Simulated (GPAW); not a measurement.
Crystal: MoI.

```
Mo I
1.0
     0.00000    3.17885    3.17885
     3.17885    0.00000    3.17885
     3.17885    3.17885    0.00000
Mo I
1 1
Direct
  0.00000 0.00000 0.00000
  0.75000 0.75000 0.75000
```

The cell was built by a generator and needn't be a form met in nature.

| Property | Result |
| --- | --- |
| Program | GPAW 26.7.0 |
| Task | relaxation of cell and atoms |
| Functional | PBE |
| Potentials or basis | GPAW PAW data sets (gpaw-data 1.2.1) |
| Cutoff | 600 eV |
| Basis | pw |
| k mesh | 7 × 7 × 7 |
| Occupations | fermi-dirac, width 0.05 eV |
| Spin | no spin polarisation |
| Hubbard terms | Mo d U = 8 eV |

At the start: pressure 9.1 GPa; volume 32.12 Å³/atom.

**Question.** Where does the relaxation end?

**Answer.** Over 6 steps the energy falls by 186.1 meV/atom and the volume is 42.15 Å³/atom (+31.2 %); space group F-43m (No. 216, to 0.05 Å).

The path:
```
step  energy change (eV)  largest force (eV/Å)  pressure (GPa)  volume (Å³)
   1              0.0000                0.0000            9.12        64.25
   2             -0.1277                0.0000            6.85        66.81
   3             -0.3467                0.0000            1.28        76.82
   4             -0.3622                0.0000            0.60        79.82
   5             -0.3708                0.0000            0.19        82.82
   6             -0.3722                0.0000           -0.07        84.30
```

Final structure:
```xyz
2
Lattice="0.0000 3.4802 3.4802 3.4802 0.0000 3.4802 3.4802 3.4802 0.0000" Properties=species:S:1:pos:R:3 pbc="T T T"
Mo    0.0000    0.0000    0.0000
I     5.2203    5.2203    5.2203
```

Caveat: the real-space grid changes only in steps as the cell moves; the volume moved by over 15 % at a fixed basis, so the end points are rough; an odd number of electrons without spin polarisation forces a metal; a magnetic or distorted state may lie lower; U without spin polarisation on a metal has little footing.

Timing: the PBE+U cell relaxation behind this (2 atoms in its input) took 2.4 min (wall time) on one thread of Arm Neoverse V1. The host was shared, so the time is rough.
